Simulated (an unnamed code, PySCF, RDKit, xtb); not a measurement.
**Solving AlSiNH2F2, step by step**

Only the formula AlSiNH2F2 is given. Aim: find the structure of lowest free energy at 298.15 K, then its properties.

The funnel: GFN2-xTB relaxations, single points with a density functional, relaxations at B3LYP-D3(BJ)/def2-SVP, harmonic vibrations, and a last energy at a higher level. All values are calculated.

7 further runs of the same task are left out: 7 set aside as unsound or not needed.

## 1. Drawing up candidates

All bonding patterns within simple valence rules are listed by program: one Lewis structure each, at most two rings and one unusual centre or charged pair. O–O, O–halogen and N–halogen bonds and N–N–N chains are not drawn. That gives 37 candidates.

c002 [F][Al]([F])[N]=[SiH2]; c004 [F][AlH][NH][Si]F (triplet); c016 [NH2][Al+][Si-](F)F; c069 [F][AlH2-][N+]#[Si]F; c082 [F][Al-]1([F])[NH2+][Si]1 (triplet); c113 [F][Al]1[NH2+][Si-]1F; c147 [NH2][Al]([F])[Si]F; c151 N=[Si@H-](F)[Al+][F]; c154 F[SiH](F)[N-][AlH+]; c278 [F][AlH-]([F])[N+]#[SiH]; c323 F[SiH](F)[NH][Al] (triplet); c401 [F][AlH-]([F])[NH+]=[Si]; c441 [F][Al@@H-]1[NH+]=[Si]1F; c513 N[Si-](F)[Al+][F]; c538 N[Si][Al]([F])[F]; c546 [F][Al]([F])[NH][SiH] (triplet); c578 N[Si][Al]([F])[F] (triplet); c616 [F][Al]([F])[NH][SiH]; c621 [NH-][Al+][SiH](F)F; c644 F[SiH](F)[NH][Al]; c700 N=[Si+][AlH-]([F])[F]; c714 N[Si](F)(F)[Al]; c746 [F][Al]1[NH][Si@@H]1F; c759 N=[Si-](F)(F)[AlH+]; c778 [F][AlH-]([F])[NH+]=[Si] (triplet); c790 [F][AlH]/[N]=[SiH]/F; c818 N=[SiH][Al]([F])[F]; c819 [F][Al-]1([F])[NH2+][Si]1; c869 N[Si](F)(F)[Al] (triplet); c891 [F][Al-]1([F])[NH+]=[SiH]1; c914 [F][AlH]/[N]=[SiH]\F; c931 N=[Si](F)[AlH][F]; c955 [F][AlH][NH][Si]F; c957 F[Si](F)=[N][AlH2]; c969 F[Si]1(F)[NH][AlH]1; c972 [F][Al+][N-][SiH2]F; c980 [NH2][Al]([F])[Si]F (triplet).

Candidates are built by distance geometry, with a force field where one applies, in up to four conformers (letters a to d). 8 starts with atoms placed at random are added, to find patterns that the rules miss.

## 2. First filter: tight binding

All 61 starts are relaxed the same way. One of them, c151a (enumerated, embedded by distance geometry and UFF), in full:

Contents of start.xyz:

```xyz
7
c151a
Al     0.323236    -0.154294    -1.126816
F      0.640181     1.242034     1.894585
F      0.787145    -0.363069    -2.820907
N     -1.807353     0.407509     1.298297
Si    -0.256463     0.005200     1.207956
H     -2.254078     0.522432     2.225032
H     -0.021187    -1.226383     1.860789
```

Started as:

```sh
$ xtb start.xyz --gfn 2 --opt
```

What it wrote, shortened:

```text
* xtb version 6.7.1
[...]
          :  # basis functions                  34          :
[...]
          :  # electrons                        28          :
[...]
          :  Hamiltonian                  GFN2-xTB          :
[...]
          :  net charge                          0          :
          :  unpaired electrons                  0          :
[...]
   *** convergence criteria satisfied after 16 iterations ***
[...]
   *** GEOMETRY OPTIMIZATION CONVERGED AFTER 27 ITERATIONS ***
[...]
   *** convergence criteria satisfied after 3 iterations ***
[...]
         ::                     SUMMARY                     ::
         :::::::::::::::::::::::::::::::::::::::::::::::::::::
         :: total energy             -16.345049831793 Eh    ::
         :: gradient norm              0.000369408121 Eh/a0 ::
         :: HOMO-LUMO gap              2.096332735715 eV    ::
         ::.................................................::
         :: SCC energy               -16.426965558880 Eh    ::
         :: -> isotropic ES            0.062691840613 Eh    ::
         :: -> anisotropic ES          0.003715196923 Eh    ::
         :: -> anisotropic XC         -0.003643462486 Eh    ::
         :: -> dispersion             -0.003585136237 Eh    ::
         :: repulsion energy           0.081915727087 Eh    ::
         :: add. restraining           0.000000000000 Eh    ::
         :: total charge               0.000000000000 e     ::
         :::::::::::::::::::::::::::::::::::::::::::::::::::::
[...]
        14        2.0000           -0.3555130              -9.6740 (HOMO)
        15                         -0.2784742              -7.5777 (LUMO)
[...]
          | TOTAL ENERGY              -16.345049831793 Eh   |
          | GRADIENT NORM               0.000369408121 Eh/α |
          | HOMO-LUMO GAP               2.096332735715 eV   |
           -------------------------------------------------
[...]
```

## 3. What the search left

61 of the 61 relaxations converged; 15 ended on a minimum already found. 46 distinct structures remain, the lowest 22 here:

```
label             start                SMILES after     spin  energy (kcal/mol)           note
 c529  random and drawn   [F][AlH]1([F])[NH][Si]1 ‡  singlet                0.0               
c700a  drawn and random     [NH][Si][AlH]([F])[F] ‡  singlet                0.4               
 c261  random and drawn   [F][AlH]1([F])[NH][Si]1 ‡  singlet                0.4               
c002a             drawn      [F][Al]([F])[N]=[SiH2]  singlet                4.3               
c891a             drawn  [F][Al-]1([F])[NH+]=[SiH]1  singlet               10.0               
c914a             drawn        [F][AlH]/[N]=[SiH]\F  singlet               11.1               
 c681            random       [F][AlH][N][SiH][F] ‡  singlet               11.2               
c790a             drawn        [F][AlH]/[N]=[SiH]/F  singlet               11.5               
c955c  drawn and random    [F][Al@@H-]1[NH+]=[Si]1F  singlet               12.9  bonds changed
c818a             drawn         N=[SiH][Al]([F])[F]  singlet               19.7               
c278a             drawn    [F][AlH-]([F])[N+]#[SiH]  singlet               21.1               
c616a  drawn and random       [F][Al]([F])[NH][SiH]  singlet               25.6               
c538a             drawn           N[Si][Al]([F])[F]  singlet               26.1               
c931a             drawn           N=[Si](F)[AlH][F]  singlet               37.2               
c759a             drawn           N=[Si](F)[AlH][F]  singlet               37.9  bonds changed
c819a             drawn   [F][Al-]1([F])[NH2+][Si]1  singlet               38.6               
c957a             drawn          F[Si](F)=[N][AlH2]  singlet               39.1               
 c692            random      [F][AlH][F].[N][SiH] ‡  singlet               39.6     fell apart
c151a             drawn       [F][Al]1[NH][Si@@H]1F  singlet               39.8  bonds changed
c931b             drawn           N=[Si](F)[AlH][F]  singlet               40.4               
c972b             drawn         [F][Al+][N-][SiH2]F  singlet               43.2               
c147a             drawn         [NH2][Al]([F])[Si]F  singlet               44.0
```

‡ marks the bonded skeleton alone, with all bonds drawn single: no Lewis structure was assigned that passes a check against the bond lengths.

GFN2-xTB has no spin polarisation, so it can't rank spin states and is rough for open shells.

## 4. Second filter: single points

A choice of the minima (the low ones first, few conformers of a pattern, up to a cap) and the lowest that fell apart get a single point at r2SCAN-D4/def2-SVP on the tight-binding geometry, and one at HF/STO-3G for comparison. The lowest singlets are also tried as triplets at the same geometry (label ending in t). The first, c529:

Contents of input.yaml:

```yaml
crystal:
  periodic: [false, false, false]
  atoms:
    - {symbol: Al, position_ang: [0.748253, 0.040362, 0.533130]}
    - {symbol: F, position_ang: [1.859557, 1.148202, 0.004751]}
    - {symbol: F, position_ang: [0.144262, 0.179497, 2.090995]}
    - {symbol: "N", position_ang: [-0.899340, 0.452137, -0.599096]}
    - {symbol: Si, position_ang: [-1.797658, -0.647539, 0.189319]}
    - {symbol: H, position_ang: [-1.059759, 1.080440, -1.369141]}
    - {symbol: H, position_ang: [1.075145, -1.410649, 0.183262]}
basis:
  gaussian: {orbitals: def2-SVP}
hamiltonian: {xc: r2scan, dispersion: d4}
scf: {lower_state_search: off}
```

Started as:

```sh
$ dft run input.yaml --threads 1 --pin off --max-ram 2610MiB --events-out events.jsonl --progress --plain --runs-dir runs
```

What it wrote, shortened:

```text
Warning: RAYON_NUM_THREADS=1 ignored (pool sized by the plan → 1); use --threads N
Functional definition: r2SCAN
  name "r2SCAN"
[...]
973 factors; their error is unknown
[...]
mean field -21419.75965208 eV, -787.1616483793 hartree, gradient 7.0e-6 eV, S^2 0.000000; 0 other end points of the search recorded, 0 dependent functions left out
reference -21419.75966441 eV, -787.1616488325 hartree; 27, 27 occupied and 61, 61 virtual orbitals, 973 factors
Total energy: -21419.79815778 eV, -787.1630634378 hartree
Checks for a lower state left out: stability, starts, cluster_reference, orbital_swaps, neighbouring_geometries, increment
```

Wall time 5.4 s (1 thread of Intel Xeon at 2.50GHz (Skylake/Cascade Lake), shared host).

Relative energies in kcal/mol, each column from its lowest structure that stays in one piece:

```
 label                      SMILES     spin  GFN2-xTB  HF/STO-3G  r2SCAN-D4/def2-SVP
 c891a  [F][Al-]1([F])[NH+]=[SiH]1  singlet      10.0        0.0                 0.0
 c002a      [F][Al]([F])[N]=[SiH2]  singlet       4.3       20.0                 6.0
  c261   [F][AlH]1([F])[NH][Si]1 ‡  singlet       0.4        3.0                 9.0
 c955c    [F][Al@@H-]1[NH+]=[Si]1F  singlet      12.9        1.6                10.9
  c681       [F][AlH][N][SiH][F] ‡  singlet      11.2       36.7                14.5
  c529   [F][AlH]1([F])[NH][Si]1 ‡  singlet       0.0       11.8                15.3
 c914a        [F][AlH]/[N]=[SiH]\F  singlet      11.1       40.3                16.4
 c790a        [F][AlH]/[N]=[SiH]/F  singlet      11.5       40.7                16.4
 c818a         N=[SiH][Al]([F])[F]  singlet      19.7       39.0                30.0
 c700a     [NH][Si][AlH]([F])[F] ‡  singlet       0.4       39.9                33.7
c891at  [F][Al-]1([F])[NH+]=[SiH]1  triplet         –          –                65.5
 c278a    [F][AlH-]([F])[N+]#[SiH]  singlet      21.1       86.7                71.2
c002at      [F][Al]([F])[N]=[SiH2]  triplet         –          –                73.5
 c261t   [F][AlH]1([F])[NH][Si]1 ‡  triplet         –          –                81.6
  c692      [F][AlH][F].[N][SiH] ‡  singlet      39.6      127.4               106.5
```

‡ marks the bonded skeleton alone, with all bonds drawn single: no Lewis structure was assigned that passes a check against the bond lengths.

## 5. Relaxing the best candidates

6 candidates are relaxed at B3LYP-D3(BJ)/def2-SVP (chosen among the lowest in one piece). The first, c891a:

Contents of input.yaml:

```yaml
crystal:
  periodic: [false, false, false]
  atoms:
    - symbol: Al
      position_ang: [0.011105, 0.347525, 1.741409]
    - symbol: F
      position_ang: [-1.007029, 0.882651, 2.925262]
    - symbol: F
      position_ang: [1.618014, 0.381379, 2.119478]
    - symbol: N
      position_ang: [-0.502223, 0.528173, -0.045215]
    - symbol: Si
      position_ang: [-0.770169, -1.153134, 0.039018]
    - symbol: H
      position_ang: [-0.627554, 1.137837, -0.841980]
    - symbol: H
      position_ang: [-1.227024, -1.668951, -1.281180]
basis:
  gaussian:
    orbitals: def2-SVP
hamiltonian:
  xc: {name: B3LYP}
  dispersion: d3bj
scf:
  lower_state_search: "off"
relax:
  f_tol: 0.003
```

Started as:

```sh
$ dft run input.yaml --threads 1 --pin off --max-ram 2610MiB --events-out events.jsonl --progress --plain --runs-dir runs
```

What it wrote, shortened:

```text
Warning: RAYON_NUM_THREADS=1 ignored (pool sized by the plan → 1); use --threads N
[...]
Functional definition: B3LYP
  name "B3LYP"
[...]
876 factors; integrals over basis functions are off by at most 3.9e-4 eV
[...]
mean field -21425.88463941 eV, -787.3867375122 hartree, gradient 3.8e-6 eV, S^2 0.000000; 0 other end points of the search recorded, 0 dependent functions left out
[...]
Atom 3 at    -0.652851     0.014364     0.290118 Å, force    -0.000833     0.000087    -0.001171 eV/Å
Atom 4 at    -0.101971    -1.350559    -0.661114 Å, force    -0.000158     0.000065     0.000105 eV/Å
Atom 5 at    -1.481242     0.516426    -0.034187 Å, force     0.000910    -0.000568     0.001119 eV/Å
Atom 6 at    -1.206134    -1.245784    -1.731823 Å, force     0.000144    -0.000018    -0.000058 eV/Å
Dipole moment:    -0.323019     0.125288    -0.205835 e Å
Checks for a lower state left out: stability, starts, cluster_reference, orbital_swaps, neighbouring_geometries, increment
```

Run time: 4 min. Hardware: 1 thread of Intel Xeon at 2.50GHz (Skylake/Cascade Lake), shared host.

Energy change by step (eV): 0.0000, -0.0522, -0.0846, -0.0766, -0.1077, -0.1194, -0.1302, -0.1376, -0.1436, -0.1482, -0.1499, -0.1509, -0.1511, -0.1512, -0.1513, -0.1514, -0.1521, -0.1522, -0.1585, -0.1714, -0.1801, -0.1885, -0.1747, -0.2181, -0.2373, -0.2547, -0.2501, -0.2612, -0.2612, -0.2642.

After the run. Bond lengths: Al1–F2 1.654 Å, Al1–F3 1.651 Å, Al1–N4 1.788 Å, N4–Si5 1.753 Å, N4–H6 1.022 Å, Si5–H7 1.542 Å. Angles: F2–Al1–F3 118.9°, F2–Al1–N4 119.5°, F3–Al1–N4 121.6°, Al1–N4–Si5 126.7°, Al1–N4–H6 115.6°, Si5–N4–H6 117.7°, N4–Si5–H7 95.7°.

## 6. Ranking at B3LYP-D3(BJ)/def2-SVP

```
label     spin  r2SCAN-D4/def2-SVP (kcal/mol)  B3LYP-D3(BJ)/def2-SVP, relaxed (kcal/mol)     time                                   note
 c261  singlet                            9.0                                        0.0     89 s  rearranged to [F][AlH]1[NH][Si][F]1 ‡
 c529  singlet                           15.3                                        0.0     65 s                   same minimum as c261
c955c  singlet                           10.9                                       12.6  1.9 min        rearranged to [F][AlH][NH][Si]F
c891a  singlet                            0.0                                       13.9    4 min    rearranged to [F][Al]([F])[NH][SiH]
c002a  singlet                            6.0                                       19.9  3.8 min                                       
 c681  singlet                           14.5                                       29.3     62 s
```

‡ marks the bonded skeleton alone, with all bonds drawn single: no Lewis structure was assigned that passes a check against the bond lengths.

c261: Bond lengths: Al1–F2 1.673 Å, Al1–F3 1.903 Å, Al1–N4 1.887 Å, F3–Si5 1.837 Å, N4–Si5 1.684 Å, N4–H6 1.016 Å, Al1–H7 1.570 Å. Some angles: F2–Al1–F3 106.0°, F2–Al1–N4 114.3°, F3–Al1–N4 77.9°, Al1–F3–Si5 95.5°, Al1–N4–Si5 101.5°, F3–Si5–N4 85.1°, F2–Al1–H7 118.0°, F3–Al1–H7 111.1°, N4–Al1–H7 120.8°, Al1–N4–H6 132.2°.

c529: Bond lengths: Al1–F2 1.673 Å, Al1–F3 1.903 Å, Al1–N4 1.887 Å, F3–Si5 1.837 Å, N4–Si5 1.684 Å, N4–H6 1.016 Å, Al1–H7 1.570 Å. Some angles: F2–Al1–F3 106.0°, F2–Al1–N4 114.3°, F3–Al1–N4 77.9°, Al1–F3–Si5 95.5°, Al1–N4–Si5 101.5°, F3–Si5–N4 85.1°, F2–Al1–H7 118.0°, F3–Al1–H7 111.0°, N4–Al1–H7 120.8°, Al1–N4–H6 132.3°.

c955c: Bond lengths: Al1–F2 1.665 Å, Al1–N4 1.799 Å, F3–Si5 1.650 Å, N4–Si5 1.739 Å, Al1–H6 1.564 Å, N4–H7 1.026 Å. Angles: F2–Al1–N4 116.9°, Al1–N4–Si5 129.1°, F3–Si5–N4 99.0°, F2–Al1–H6 120.3°, N4–Al1–H6 122.8°, Al1–N4–H7 116.7°, Si5–N4–H7 114.2°.

c891a: Bond lengths: Al1–F2 1.654 Å, Al1–F3 1.651 Å, Al1–N4 1.788 Å, N4–Si5 1.753 Å, N4–H6 1.022 Å, Si5–H7 1.542 Å. Angles: F2–Al1–F3 118.9°, F2–Al1–N4 119.5°, F3–Al1–N4 121.6°, Al1–N4–Si5 126.7°, Al1–N4–H6 115.6°, Si5–N4–H6 117.7°, N4–Si5–H7 95.7°.

## 7. Vibrations and thermal terms

The lowest few in one piece go on as finalists (c002a, c681 drop out). Harmonic vibrations at B3LYP-D3(BJ)/def2-SVP test each finalist and give the zero-point energy and the thermal terms. The first, c261:

Contents of input.yaml:

```yaml
crystal:
  periodic: [false, false, false]
  atoms:
    - {symbol: Al, position_ang: [-0.087115, 0.255559, 1.131500]}
    - {symbol: F, position_ang: [0.893094, 1.605800, 1.259580]}
    - {symbol: F, position_ang: [-1.439842, 0.708026, -0.127783]}
    - {symbol: "N", position_ang: [0.332648, -0.872926, -0.320998]}
    - {symbol: Si, position_ang: [-0.856379, -0.444687, -1.433492]}
    - {symbol: H, position_ang: [1.073331, -1.553368, -0.465623]}
    - {symbol: H, position_ang: [-0.713869, -0.328424, 2.447235]}
basis:
  gaussian:
    orbitals: def2-SVP
scf:
  lower_state_search: "off"
hamiltonian:
  xc: {name: B3LYP}
  dispersion: d3bj
phonons: {}
```

Started as:

```sh
$ dft run input.yaml --threads 1 --pin off --max-ram 2610MiB --events-out events.jsonl --progress --plain --runs-dir runs
```

What it wrote, shortened:

```text
Warning: RAYON_NUM_THREADS=1 ignored (pool sized by the plan → 1); use --threads N
Functional definition: B3LYP
  name "B3LYP"
[...]
877 factors; integrals over basis functions are off by at most 3.4e-4 eV
[...]
mean field -21426.74099086 eV, -787.4182078473 hartree, gradient 1.5e-6 eV, S^2 0.000000; 0 other end points of the search recorded, 0 dependent functions left out
[...]
Atom 5 at     1.073331    -1.553368    -0.465623 Å, force    -0.001408     0.000550     0.000277 eV/Å
Atom 6 at    -0.713869    -0.328424     2.447235 Å, force    -0.000154     0.001118    -0.000370 eV/Å
Dipole moment:    -0.014470    -0.573163    -0.511261 e Å
Vibrations: 120.45 176.37 290.81 366.81 433.33 501.67 607.20 627.87 676.06 684.29 846.62 874.87 983.39 1992.96 3621.39 cm⁻¹, zero-point energy 0.793752 eV
Checks for a lower state left out: stability, starts, cluster_reference, orbital_swaps, neighbouring_geometries, increment
```

It took 3.7 min on 1 thread of Intel Xeon at 2.50GHz (Skylake/Cascade Lake), shared host.

## 8. Zero-point energy and free-energy terms

At 298.15 K and 1 atm, ideal gas, rigid rotor and harmonic oscillator:

```
label                   SMILES     spin  point group  lowest mode (cm⁻¹)  zero-point (kcal/mol)  G − E (kcal/mol)
 c261  [F][AlH]1[NH][Si][F]1 ‡  singlet           C1                 120                   18.3              -1.0
c955c        [F][AlH][NH][Si]F  singlet           Cs                  78                   17.9              -2.2
c891a    [F][Al]([F])[NH][SiH]  singlet           Cs                  64                   18.2              -1.8
```

Chiral structures get −RT ln 2 for their mirror image.

‡ marks the bonded skeleton alone, with all bonds drawn single: no Lewis structure was assigned that passes a check against the bond lengths.

## 9. Last filter: a higher level

Single points at CCSD(T)/def2-SVP + MP2/def2-TZVPP - MP2/def2-SVP on the refined geometries decide the order.

c261, CCSD(T)/def2-SVP:

Contents of input.yaml:

```yaml
crystal:
  periodic: [false, false, false]
  atoms:
    - {symbol: Al, position_ang: [-0.087115, 0.255559, 1.131500]}
    - {symbol: F, position_ang: [0.893094, 1.605800, 1.259580]}
    - {symbol: F, position_ang: [-1.439842, 0.708026, -0.127783]}
    - {symbol: N, position_ang: [0.332648, -0.872926, -0.320998]}
    - {symbol: Si, position_ang: [-0.856379, -0.444687, -1.433492]}
    - {symbol: H, position_ang: [1.073331, -1.553368, -0.465623]}
    - {symbol: H, position_ang: [-0.713869, -0.328424, 2.447235]}
basis:
  gaussian:
    orbitals: def2-SVP
correlation:
  method: ccsd_t
  frozen_orbitals: {F: 1, Al: 5, Si: 5, "N": 1, H: 0}
```

Started as:

```sh
$ dft run input.yaml --threads 1 --pin off --max-ram 2610MiB --events-out events.jsonl --progress --plain --runs-dir runs
```

What it wrote, shortened:

```text
Warning: RAYON_NUM_THREADS=1 ignored (pool sized by the plan → 1); use --threads N
Functional definition: HF
  name "HF"
[...]
822 factors; integrals over basis functions are off by at most 1.0e-3 eV
[...]
mean field -21365.23320138 eV, -785.1578382755 hartree, gradient 2.1e-6 eV, S^2 0.000000; 0 other end points of the search recorded, 0 dependent functions left out
13 core orbitals not correlated: weight in the atoms' cores, before any rotation towards them, 1.000 or more for the frozen orbitals, at most 0.000 for the correlated occupied ones
reference -21365.23320138 eV, -785.1578382755 hartree; 14, 14 occupied and 61, 61 virtual orbitals, 822 factors
second order -18.56812330 eV of doubles, -0.00000000 eV of singles
cycle   1  -18.70085563 eV  change   -1.3e-1 eV  update   1.2e-1
[...]
cycle  11  -19.31701951 eV  change    1.2e-5 eV  update   8.0e-6
perturbative correction -0.43548753 eV, -0.0160038717 hartree
Total energy: -21384.98570842 eV, -785.8837295205 hartree
```

It took 16 s on 1 thread of Intel Xeon at 2.50GHz (Skylake/Cascade Lake), shared host.

## 10. c261 at MP2/def2-TZVPP

input.yaml: that of step 9 with these lines changed.

```diff
@@ -6,3 +6,3 @@
     - {symbol: F, position_ang: [-1.439842, 0.708026, -0.127783]}
-    - {symbol: N, position_ang: [0.332648, -0.872926, -0.320998]}
+    - {symbol: "N", position_ang: [0.332648, -0.872926, -0.320998]}
     - {symbol: Si, position_ang: [-0.856379, -0.444687, -1.433492]}
@@ -12,5 +12,8 @@
   gaussian:
-    orbitals: def2-SVP
+    orbitals: def2-TZVPP
+magnetization:
+  spin_polarized: false
+  initial_magnetization: 0
 correlation:
-  method: ccsd_t
+  method: mp2
   frozen_orbitals: {F: 1, Al: 5, Si: 5, "N": 1, H: 0}
```

Started as:

```sh
$ dft run input.yaml --threads 1 --pin off --max-ram 2610MiB --events-out events.jsonl --progress --plain --runs-dir runs
```

What it wrote, shortened:

```text
Warning: RAYON_NUM_THREADS=1 ignored (pool sized by the plan → 1); use --threads N
Functional definition: HF
  name "HF"
[...]
1263 factors; integrals over basis functions are off by at most 8.5e-4 eV
[...]
mean field -21379.11909868 eV, -785.6681355890 hartree, gradient 2.3e-6 eV, S^2 0.000000; 0 other end points of the search recorded, 0 dependent functions left out
13 core orbitals not correlated: weight in the atoms' cores, before any rotation towards them, 1.000 or more for the frozen orbitals, at most 0.000 for the correlated occupied ones
reference -21379.11909868 eV, -785.6681355890 hartree; 14, 14 occupied and 178, 178 virtual orbitals, 1263 factors
second order -24.15933922 eV of doubles, -0.00000000 eV of singles
Total energy: -21403.27843790 eV, -786.5559749296 hartree
```

It took 18 s on 1 thread of Intel Xeon at 2.50GHz (Skylake/Cascade Lake), shared host.

[end of part 1 of 2]
